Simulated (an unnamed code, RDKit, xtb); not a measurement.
**C5H6Cl2O: which of the isomers drawn lies lowest?**

Which of a sample of isomers of C5H6Cl2O is the most stable in the gas at 298.15 K, and what are its properties? The sample is small against all isomers, and the most stable one of this formula need not be in it.

The funnel: GFN2-xTB relaxations, single points with a density functional, relaxations at B3LYP-D3(BJ)/def2-SVP, harmonic vibrations (at GFN2-xTB), and a last energy at a higher level. All values are calculated.

## (1) Drawing up candidates

Isomers were taken from a list of plausible structures; this is a sample, not all of them. That gives 14 candidates.

| label | SMILES | spin |
| --- | --- | --- |
| c155 | O=C1CC[C@@H]1C(Cl)Cl | singlet |
| c217 | C=CO/C=C/C(Cl)Cl | singlet |
| c319 | C/C(C=O)=C(\Cl)CCl | singlet |
| c351 | CO[C@@H]1C=C1C(Cl)Cl | singlet |
| c352 | CC(=O)/C=C\C(Cl)Cl | singlet |
| c531 | ClC(Cl)[C@@H]1CC=CO1 | singlet |
| c544 | C=C(CCl)O/C=C/Cl | singlet |
| c566 | CC(=O)/C(Cl)=C(/C)Cl | singlet |
| c569 | CCC(C=O)=C(Cl)Cl | singlet |
| c774 | ClC(Cl)C1=CCOC1 | singlet |
| c803 | C=CO/C=C\C(Cl)Cl | singlet |
| c830 | C=C(Cl)O/C(C)=C\Cl | singlet |
| c897 | ClC(Cl)[C@@H]1C=CCO1 | singlet |
| c923 | O=C=C(Cl)CCCCl | singlet |

Candidates are built by distance geometry, with a force field where one applies, in up to four conformers (letters a to d).

## (2) First filter: tight binding

All 43 starts are relaxed the same way. One of them, c803a (taken from a list of plausible isomers, embedded by distance geometry and MMFF94), in full:

start.xyz reads:

```xyz
14
c803a
C     -1.386153    -1.039760     2.349767
C     -1.844048    -0.762144     1.136360
C     -1.908071     0.714390    -0.779411
C     -1.512109     1.741109    -1.506399
C     -0.546665     2.776838    -1.056274
Cl    -1.282380     4.364106    -1.023191
Cl     0.848030     2.783878    -2.203547
O     -1.414952     0.400032     0.449311
H     -1.711986    -1.898323     2.842919
H     -0.633963    -0.382146     2.864471
H     -2.556492    -1.331934     0.625740
H     -2.613717    -0.008717    -1.193538
H     -1.966186     1.891640    -2.464114
H     -0.135608     2.542103    -0.044722
```

Run with:

```
$ xtb start.xyz --gfn 2 --opt
```

Output (excerpt; [...] marks lines left out):

```text
* xtb version 6.7.1
[...]
          :  # basis functions                  50          :
[...]
          :  # electrons                        46          :
[...]
          :  Hamiltonian                  GFN2-xTB          :
[...]
          :  net charge                          0          :
          :  unpaired electrons                  0          :
[...]
   *** convergence criteria satisfied after 15 iterations ***
[...]
   *** GEOMETRY OPTIMIZATION CONVERGED AFTER 8 ITERATIONS ***
[...]
   *** convergence criteria satisfied after 3 iterations ***
[...]
         ::                     SUMMARY                     ::
         :::::::::::::::::::::::::::::::::::::::::::::::::::::
         :: total energy             -26.873594160404 Eh    ::
         :: gradient norm              0.000489333620 Eh/a0 ::
         :: HOMO-LUMO gap              3.937228609307 eV    ::
         ::.................................................::
         :: SCC energy               -27.130762269389 Eh    ::
         :: -> isotropic ES            0.020133702447 Eh    ::
         :: -> anisotropic ES          0.002052934568 Eh    ::
         :: -> anisotropic XC          0.008861786272 Eh    ::
         :: -> dispersion             -0.010390229727 Eh    ::
         :: repulsion energy           0.257168108984 Eh    ::
         :: add. restraining           0.000000000000 Eh    ::
         :: total charge              -0.000000000000 e     ::
         :::::::::::::::::::::::::::::::::::::::::::::::::::::
[...]
        23        2.0000           -0.3980941             -10.8327 (HOMO)
        24                         -0.2534036              -6.8955 (LUMO)
[...]
     #   Z          covCN         q      C6AA      α(0)
     1   6          2.835    -0.118    30.990     9.123
     2   6          2.799     0.100    25.770     8.316
     3   6          2.806     0.102    25.726     8.310
     4   6          2.968    -0.080    29.999     8.984
     5   6          3.683     0.148    18.387     6.140
     6  17          1.072    -0.164   104.309    15.625
     7  17          1.072    -0.164   104.313    15.626
     8   8          1.710    -0.205    17.414     5.634
     9   1          0.926     0.060     2.201     2.320
    10   1          0.926     0.067     2.120     2.277
    11   1          0.925     0.035     2.513     2.479
    12   1          0.925     0.049     2.332     2.388
    13   1          0.926     0.077     2.008     2.216
    14   1          0.925     0.093     1.851     2.128
[...]
     #   Z sym  total        # sym  WBO       # sym  WBO       # sym  WBO
 ---------------------------------------------------------------------------
     1   6      3.979 --     2      1.887     9      0.976    10      0.973
     2   6      3.919 --     1      1.887     8      1.040    11      0.955
     3   6      3.935 --     4      1.784     8      1.094    12      0.952
     4   6      3.970 --     3      1.784     5      1.044    13      0.963
     5   6      3.916 --     4      1.044    14      0.966     6      0.941
                             7      0.940
     6  17      1.039 --     5      0.941
     7  17      1.039 --     5      0.940
     8   8      2.385 --     3      1.094     2      1.040
     9   1      0.996 --     1      0.976
    10   1      0.995 --     1      0.973
    11   1      0.999 --     2      0.955
    12   1      0.998 --     3      0.952
[...]
molecular dipole:
                 x           y           z       tot (Debye)
 q only:       -0.661      -1.283       0.517
   full:       -0.702      -1.282       0.436       3.876
molecular quadrupole (traceless):
[...]
          | TOTAL ENERGY              -26.873594160404 Eh   |
          | GRADIENT NORM               0.000489333620 Eh/α |
          | HOMO-LUMO GAP               3.937228609307 eV   |
           -------------------------------------------------
[...]
```

## (3) What the search left

43 of the 43 relaxations converged. 43 distinct structures remain, the lowest 22 here:

```csv
label,start,SMILES after,spin,energy (kcal/mol)
c531a,drawn,ClC(Cl)[C@@H]1CC=CO1,singlet,0.0
c531b,drawn,ClC(Cl)[C@@H]1CC=CO1,singlet,0.5
c531c,drawn,ClC(Cl)[C@@H]1CC=CO1,singlet,1.7
c566a,drawn,CC(=O)/C(Cl)=C(/C)Cl,singlet,2.0
c155a,drawn,O=C1CC[C@@H]1C(Cl)Cl,singlet,2.5
c155b,drawn,O=C1CC[C@@H]1C(Cl)Cl,singlet,3.6
c155c,drawn,O=C1CC[C@@H]1C(Cl)Cl,singlet,4.0
c774a,drawn,ClC(Cl)C1=CCOC1,singlet,4.8
c566b,drawn,CC(=O)/C(Cl)=C(/C)Cl,singlet,5.1
c774b,drawn,ClC(Cl)C1=CCOC1,singlet,5.4
c897a,drawn,ClC(Cl)[C@@H]1C=CCO1,singlet,5.8
c897b,drawn,ClC(Cl)[C@@H]1C=CCO1,singlet,6.6
c897c,drawn,ClC(Cl)[C@@H]1C=CCO1,singlet,7.4
c569a,drawn,CCC(C=O)=C(Cl)Cl,singlet,10.5
c923c,drawn,O=C=C(Cl)CCCCl,singlet,11.0
c569c,drawn,CCC(C=O)=C(Cl)Cl,singlet,11.2
c319b,drawn,C/C(C=O)=C(\Cl)CCl,singlet,11.5
c923a,drawn,O=C=C(Cl)CCCCl,singlet,12.0
c923b,drawn,O=C=C(Cl)CCCCl,singlet,12.3
c923d,drawn,O=C=C(Cl)CCCCl,singlet,12.6
c319a,drawn,C/C(C=O)=C(\Cl)CCl,singlet,13.5
c352a,drawn,CC(=O)/C=C\C(Cl)Cl,singlet,13.5
```

## (4) Second filter: single points

A choice of the minima (the low ones first, few conformers of a pattern, up to a cap) and the lowest that fell apart get a single point at r2SCAN-D4/def2-SVP on the tight-binding geometry, and one at HF/STO-3G for comparison. The lowest singlets are also tried as triplets at the same geometry (label ending in t). Within 30 kcal/mol but not screened, among others: c531c, c155c, c897c, c923b, c923d, c352a, c830a, c569b, c830b, c352c and 13 more. The first, c531a:

input.yaml reads:

```yaml
basis:
  gaussian:
    orbitals: def2-SVP
crystal:
  periodic: [false, false, false]
  atoms:
    - {symbol: C, position_ang: [-1.329667, -0.471019, 0.343469]}
    - {symbol: C, position_ang: [-0.658768, 0.678419, -0.416309]}
    - {symbol: C, position_ang: [-0.739274, 0.528502, -1.948806]}
    - {symbol: C, position_ang: [0.707364, 0.322952, -2.301398]}
    - {symbol: C, position_ang: [1.436616, 0.424269, -1.202366]}
    - {symbol: Cl, position_ang: [-0.707550, -2.041933, -0.196672]}
    - {symbol: Cl, position_ang: [-3.085715, -0.403351, 0.102784]}
    - {symbol: O, position_ang: [0.720393, 0.690963, -0.067443]}
    - {symbol: H, position_ang: [-1.132582, -0.396723, 1.414815]}
    - {symbol: H, position_ang: [-1.108545, 1.612189, -0.057702]}
    - {symbol: H, position_ang: [-1.149948, 1.421689, -2.423499]}
    - {symbol: H, position_ang: [-1.358337, -0.322962, -2.236213]}
    - {symbol: H, position_ang: [1.053199, 0.123757, -3.294189]}
    - {symbol: H, position_ang: [2.496949, 0.342692, -1.054132]}
hamiltonian:
  xc: {name: r2SCAN}
  dispersion: d4
scf:
  lower_state_search: off
```

Run with:

```
$ dft run input.yaml --threads 4 --pin off --max-ram 7830MiB --events-out events.jsonl --progress --plain --runs-dir runs
```

Output (excerpt; [...] marks lines left out):

```text
Warning: RAYON_NUM_THREADS=4 ignored (pool sized by the plan → 4); use --threads N
Functional definition: r2SCAN
  name "r2SCAN"
[...]
1671 factors; their error is unknown
[...]
mean field -32355.28796421 eV, -1189.0349014828 hartree, gradient 2.9e-6 eV, S^2 0.000000; 0 other end points of the search recorded, 0 dependent functions left out
reference -32355.28797347 eV, -1189.0349018232 hartree; 39, 39 occupied and 111, 111 virtual orbitals, 1671 factors
Total energy: -32355.40425759 eV, -1189.0391751857 hartree
Checks for a lower state left out: stability, starts, cluster_reference, orbital_swaps, neighbouring_geometries, increment
```

It took 3.3 s on 4 threads of Arm Neoverse V1, shared host; peak memory 0.22 GiB.

Relative energies in kcal/mol, each column from its lowest structure that stays in one piece:

```
 label                SMILES     spin  GFN2-xTB  HF/STO-3G  r2SCAN-D4/def2-SVP
 c566a  CC(=O)/C(Cl)=C(/C)Cl  singlet       2.0       24.8                 0.0
 c566b  CC(=O)/C(Cl)=C(/C)Cl  singlet       5.1       25.1                 1.4
 c319a    C/C(C=O)=C(\Cl)CCl  singlet      13.5       27.0                 3.8
 c569a      CCC(C=O)=C(Cl)Cl  singlet      10.5       29.8                 3.9
 c319b    C/C(C=O)=C(\Cl)CCl  singlet      11.5       26.2                 4.0
 c155a  O=C1CC[C@@H]1C(Cl)Cl  singlet       2.5        4.8                 4.3
 c531a  ClC(Cl)[C@@H]1CC=CO1  singlet       0.0        0.0                 6.2
 c155b  O=C1CC[C@@H]1C(Cl)Cl  singlet       3.6        5.3                 6.2
 c531b  ClC(Cl)[C@@H]1CC=CO1  singlet       0.5        0.4                 7.7
 c569c      CCC(C=O)=C(Cl)Cl  singlet      11.2       32.9                 8.4
 c923c        O=C=C(Cl)CCCCl  singlet      11.0       26.0                10.0
 c897a  ClC(Cl)[C@@H]1C=CCO1  singlet       5.8        4.9                10.2
 c897b  ClC(Cl)[C@@H]1C=CCO1  singlet       6.6        5.3                11.8
 c923a        O=C=C(Cl)CCCCl  singlet      12.0       26.5                11.9
 c774a       ClC(Cl)C1=CCOC1  singlet       4.8        3.7                12.8
 c774b       ClC(Cl)C1=CCOC1  singlet       5.4        4.5                14.0
c566at  CC(=O)/C(Cl)=C(/C)Cl  triplet         –          –                65.6
c319at    C/C(C=O)=C(\Cl)CCl  triplet         –          –                69.1
```

## (5) Relaxing the best candidates

6 candidates are relaxed at B3LYP-D3(BJ)/def2-SVP (chosen among the lowest in one piece, one conformer a pattern). The first, c566a:

input.yaml reads:

```yaml
crystal:
  periodic: [false, false, false]
  atoms:
    - {symbol: C, position_ang: [-0.052484, 0.192352, -1.042103]}
    - {symbol: C, position_ang: [0.746061, -0.934561, -0.445972]}
    - {symbol: C, position_ang: [0.564049, -1.162519, 1.006660]}
    - {symbol: C, position_ang: [1.200046, -2.088822, 1.752668]}
    - {symbol: C, position_ang: [0.997747, -2.284576, 3.216582]}
    - {symbol: Cl, position_ang: [-0.575047, -0.132073, 1.814320]}
    - {symbol: Cl, position_ang: [2.316291, -3.169292, 1.036908]}
    - {symbol: O, position_ang: [1.495484, -1.617514, -1.104835]}
    - {symbol: H, position_ang: [0.197155, 1.129238, -0.548103]}
    - {symbol: H, position_ang: [-1.116806, 0.010986, -0.906189]}
    - {symbol: H, position_ang: [0.173566, 0.264791, -2.102799]}
    - {symbol: H, position_ang: [0.193286, -3.001860, 3.381883]}
    - {symbol: H, position_ang: [1.902259, -2.681922, 3.668174]}
    - {symbol: H, position_ang: [0.724587, -1.349403, 3.698944]}
basis:
  gaussian:
    orbitals: def2-SVP
relax:
  f_tol: 0.006
scf:
  lower_state_search: "off"
hamiltonian:
  xc: {name: B3LYP}
  dispersion: d3bj
```

Run with:

```
$ dft run input.yaml --threads 4 --pin off --max-ram 7830MiB --events-out events.jsonl --progress --plain --runs-dir runs
```

Output (excerpt; [...] marks lines left out):

```text
Warning: RAYON_NUM_THREADS=4 ignored (pool sized by the plan → 4); use --threads N
[...]
Functional definition: B3LYP
  name "B3LYP"
[...]
1654 factors; integrals over basis functions are off by at most 3.2e-4 eV
[...]
mean field -32361.92584838 eV, -1189.2788392267 hartree, gradient 2.6e-6 eV, S^2 0.000000; 0 other end points of the search recorded, 0 dependent functions left out
[...]
reference -32361.92612005 eV, -1189.2788492104 hartree; 39, 39 occupied and 111, 111 virtual orbitals, 1654 factors
relax step   1: F+E_penalty+E_count = -32362.67179792 eV  Δ(F+E_penalty+E_count) = +0.000e0 eV  max|allowed force component| = 5.596e-1 eV/Å  Δτ_max = 0.0000 Å  (17 SCF iters, accepted)
[...]
relax step   6: F+E_penalty+E_count = -32362.74157571 eV  Δ(F+E_penalty+E_count) = -8.037e-4 eV  max|allowed force component| = 8.811e-2 eV/Å  Δτ_max = 0.0365 Å  (21 SCF iters, accepted)
[...]
Atom 5 at    -0.452356     0.029010     1.857178 Å, force    -0.001897     0.001090     0.001633 eV/Å
Atom 6 at     2.179744    -3.323109     1.052691 Å, force    -0.000718     0.000708    -0.000436 eV/Å
Atom 7 at     1.430358    -1.642841    -1.130552 Å, force    -0.000619    -0.001264    -0.001359 eV/Å
Atom 8 at     0.262975     1.191159    -0.634794 Å, force     0.000594     0.000073     0.000232 eV/Å
Atom 9 at    -1.119638     0.127407    -0.908469 Å, force     0.000554     0.000727    -0.000075 eV/Å
Atom 10 at     0.173813     0.234648    -2.158253 Å, force     0.000266    -0.000232    -0.000063 eV/Å
Atom 11 at     0.573292    -3.323405     3.434867 Å, force     0.001744     0.004320    -0.000607 eV/Å
Atom 12 at     1.977014    -2.285346     3.728092 Å, force    -0.004308    -0.000394    -0.002353 eV/Å
Atom 13 at     0.335735    -1.564482     3.690812 Å, force     0.001928    -0.002531    -0.001629 eV/Å
Dipole moment:    -0.220982     0.159455     0.431593 e Å
Checks for a lower state left out: stability, starts, cluster_reference, orbital_swaps, neighbouring_geometries, increment
```

It took 61 s on 4 threads of Arm Neoverse V1, shared host; peak memory 0.42 GiB.

Energy change by step (eV): 0.0000, -0.0599, -0.0671, -0.0680, -0.0690, -0.0698, -0.0710, -0.0718, -0.0731, -0.0765, -0.0644, -0.0735, -0.0770, -0.0780, -0.0780, -0.0789, -0.0791, -0.0793, -0.0794, -0.0794, -0.0794.

After the run. Bond lengths: C1–C2 1.515 Å, C2–C3 1.508 Å, C3–C4 1.357 Å, C4–C5 1.497 Å, C3–Cl6 1.765 Å, C4–Cl7 1.738 Å, C2–O8 1.212 Å, C1–H9 1.101 Å, C1–H10 1.101 Å, C1–H11 1.097 Å, C5–H12 1.102 Å, C5–H13 1.102 Å, C5–H14 1.095 Å. Some angles: C1–C2–C3 117.7°, C1–C2–O8 121.2°, C3–C2–O8 121.1°, C2–C3–C4 127.0°, C2–C3–Cl6 115.2°, C4–C3–Cl6 117.8°, C3–C4–C5 126.2°, C3–C4–Cl7 121.7°, C5–C4–Cl7 112.1°, C2–C1–H9 111.0°.

## (6) Ranking at B3LYP-D3(BJ)/def2-SVP

```csv
label,spin,r2SCAN-D4/def2-SVP (kcal/mol),"B3LYP-D3(BJ)/def2-SVP, relaxed (kcal/mol)",time
c566a,singlet,0.0,0.0,61 s
c319a,singlet,3.8,2.4,2.2 min
c569a,singlet,3.9,3.7,29 s
c155a,singlet,4.3,5.3,21 s
c531a,singlet,6.2,7.4,37 s
c923c,singlet,10.0,9.0,27 s
```

c566a: Bond lengths: C1–C2 1.515 Å, C2–C3 1.508 Å, C3–C4 1.357 Å, C4–C5 1.497 Å, C3–Cl6 1.765 Å, C4–Cl7 1.738 Å, C2–O8 1.212 Å, C1–H9 1.101 Å, C1–H10 1.101 Å, C1–H11 1.097 Å, C5–H12 1.102 Å, C5–H13 1.102 Å, C5–H14 1.095 Å. Some angles: C1–C2–C3 117.7°, C1–C2–O8 121.2°, C3–C2–O8 121.1°, C2–C3–C4 127.0°, C2–C3–Cl6 115.2°, C4–C3–Cl6 117.8°, C3–C4–C5 126.2°, C3–C4–Cl7 121.7°, C5–C4–Cl7 112.1°, C2–C1–H9 111.0°.

c319a: Bond lengths: C1–C2 1.501 Å, C2–C3 1.487 Å, C2–C4 1.355 Å, C4–C5 1.495 Å, C4–Cl6 1.746 Å, C5–Cl7 1.813 Å, C3–O8 1.211 Å, C1–H9 1.100 Å, C1–H10 1.102 Å, C1–H11 1.097 Å, C3–H12 1.115 Å, C5–H13 1.097 Å, C5–H14 1.094 Å. Some angles: C1–C2–C3 116.8°, C1–C2–C4 123.2°, C3–C2–C4 120.0°, C2–C3–O8 123.2°, C2–C4–C5 127.5°, C2–C4–Cl6 119.4°, C5–C4–Cl6 113.1°, C4–C5–Cl7 111.3°, C2–C1–H9 111.1°, C2–C1–H10 110.6°.

c569a: Bond lengths: C1–C2 1.535 Å, C2–C3 1.508 Å, C3–C4 1.487 Å, C3–C5 1.352 Å, C5–Cl6 1.737 Å, C5–Cl7 1.735 Å, C4–O8 1.211 Å, C1–H9 1.101 Å, C1–H10 1.100 Å, C1–H11 1.101 Å, C2–H12 1.100 Å, C2–H13 1.100 Å, C4–H14 1.113 Å. Some angles: C1–C2–C3 112.4°, C2–C3–C4 116.5°, C2–C3–C5 122.9°, C4–C3–C5 120.5°, C3–C4–O8 122.6°, C3–C5–Cl6 124.7°, C3–C5–Cl7 122.3°, Cl6–C5–Cl7 113.0°, C1–C2–H12 110.1°, C1–C2–H13 109.3°.

c155a: Bond lengths: C1–C2 1.529 Å, C2–C3 1.557 Å, C1–C4 1.552 Å, C3–C4 1.555 Å, C4–C5 1.512 Å, C5–Cl6 1.806 Å, C5–Cl7 1.799 Å, C1–O8 1.196 Å, C2–H9 1.102 Å, C2–H10 1.102 Å, C3–H11 1.097 Å, C3–H12 1.097 Å, C4–H13 1.103 Å, C5–H14 1.095 Å. Some angles: C1–C2–C3 88.9°, C2–C1–C4 92.1°, C2–C1–O8 135.2°, C4–C1–O8 132.7°, C2–C3–C4 90.9°, C1–C4–C3 88.2°, C1–C4–C5 115.6°, C3–C4–C5 118.9°, C4–C5–Cl6 111.1°, C4–C5–Cl7 110.7°.

## (7) Harmonic analysis of the finalists

The lowest few in one piece go on as finalists (c923c drops out). In this search the thermal terms come from GFN2-xTB at its own nearest minimum. The first, c566a:

start.xyz reads:

```xyz
14
c566a
C     -0.037399     0.231021    -1.081904
C      0.726302    -0.920323    -0.459714
C      0.579629    -1.137487     1.025847
C      1.148368    -2.120573     1.767835
C      0.988358    -2.320854     3.242501
Cl    -0.452356     0.029010     1.857178
Cl     2.179744    -3.323109     1.052691
O      1.430358    -1.642841    -1.130552
H      0.262975     1.191159    -0.634794
H     -1.119638     0.127407    -0.908469
H      0.173813     0.234648    -2.158253
H      0.573292    -3.323405     3.434867
H      1.977014    -2.285346     3.728092
H      0.335735    -1.564482     3.690812
```

Run with:

```
$ xtb start.xyz --gfn 2 --ohess tight
```

Output (excerpt; [...] marks lines left out):

```text
* xtb version 6.7.1
[...]
          :  # basis functions                  50          :
[...]
          :  # electrons                        46          :
[...]
          :  Hamiltonian                  GFN2-xTB          :
[...]
          :  net charge                          0          :
          :  unpaired electrons                  0          :
[...]
   *** convergence criteria satisfied after 15 iterations ***
[...]
   *** GEOMETRY OPTIMIZATION CONVERGED AFTER 7 ITERATIONS ***
[...]
   *** convergence criteria satisfied after 3 iterations ***
[...]
         ::                     SUMMARY                     ::
         :::::::::::::::::::::::::::::::::::::::::::::::::::::
         :: total energy             -26.908758345928 Eh    ::
         :: gradient norm              0.000165922370 Eh/a0 ::
         :: HOMO-LUMO gap              2.812424862237 eV    ::
         ::.................................................::
         :: SCC energy               -27.156485595326 Eh    ::
         :: -> isotropic ES            0.033380419096 Eh    ::
         :: -> anisotropic ES         -0.002620440591 Eh    ::
         :: -> anisotropic XC          0.005349653682 Eh    ::
         :: -> dispersion             -0.011826852666 Eh    ::
         :: repulsion energy           0.247727249399 Eh    ::
         :: add. restraining           0.000000000000 Eh    ::
         :: total charge               0.000000000000 e     ::
         :::::::::::::::::::::::::::::::::::::::::::::::::::::
[...]
        23        2.0000           -0.4016176             -10.9286 (HOMO)
        24                         -0.2982625              -8.1161 (LUMO)
[...]
molecular dipole:
                 x           y           z       tot (Debye)
 q only:       -0.437       0.280       0.992
   full:       -0.462       0.356       0.844       2.608
molecular quadrupole (traceless):
[...]
          | TOTAL ENERGY              -26.908758346458 Eh   |
          | TOTAL ENTHALPY            -26.801662862354 Eh   |
          | TOTAL FREE ENERGY         -26.848186490231 Eh   |
          | GRADIENT NORM               0.000165460852 Eh/α |
[...]
```

## (8) Zero-point energy and free-energy terms

As xtb prints them, at 298.15 K, with its own treatment of low modes:

```csv
label,SMILES,spin,lowest mode (cm⁻¹),zero-point (kcal/mol),G − E (kcal/mol)
c566a,CC(=O)/C(Cl)=C(/C)Cl,singlet,19,60.5,38.0
c319a,C/C(C=O)=C(\Cl)CCl,singlet,38,60.6,38.1
c569a,CCC(C=O)=C(Cl)Cl,singlet,53,61.1,38.8
c155a,O=C1CC[C@@H]1C(Cl)Cl,singlet,51,61.9,40.3
c531a,ClC(Cl)[C@@H]1CC=CO1,singlet,65,62.3,41.1
```

(Part 1 of 2 ends here.)
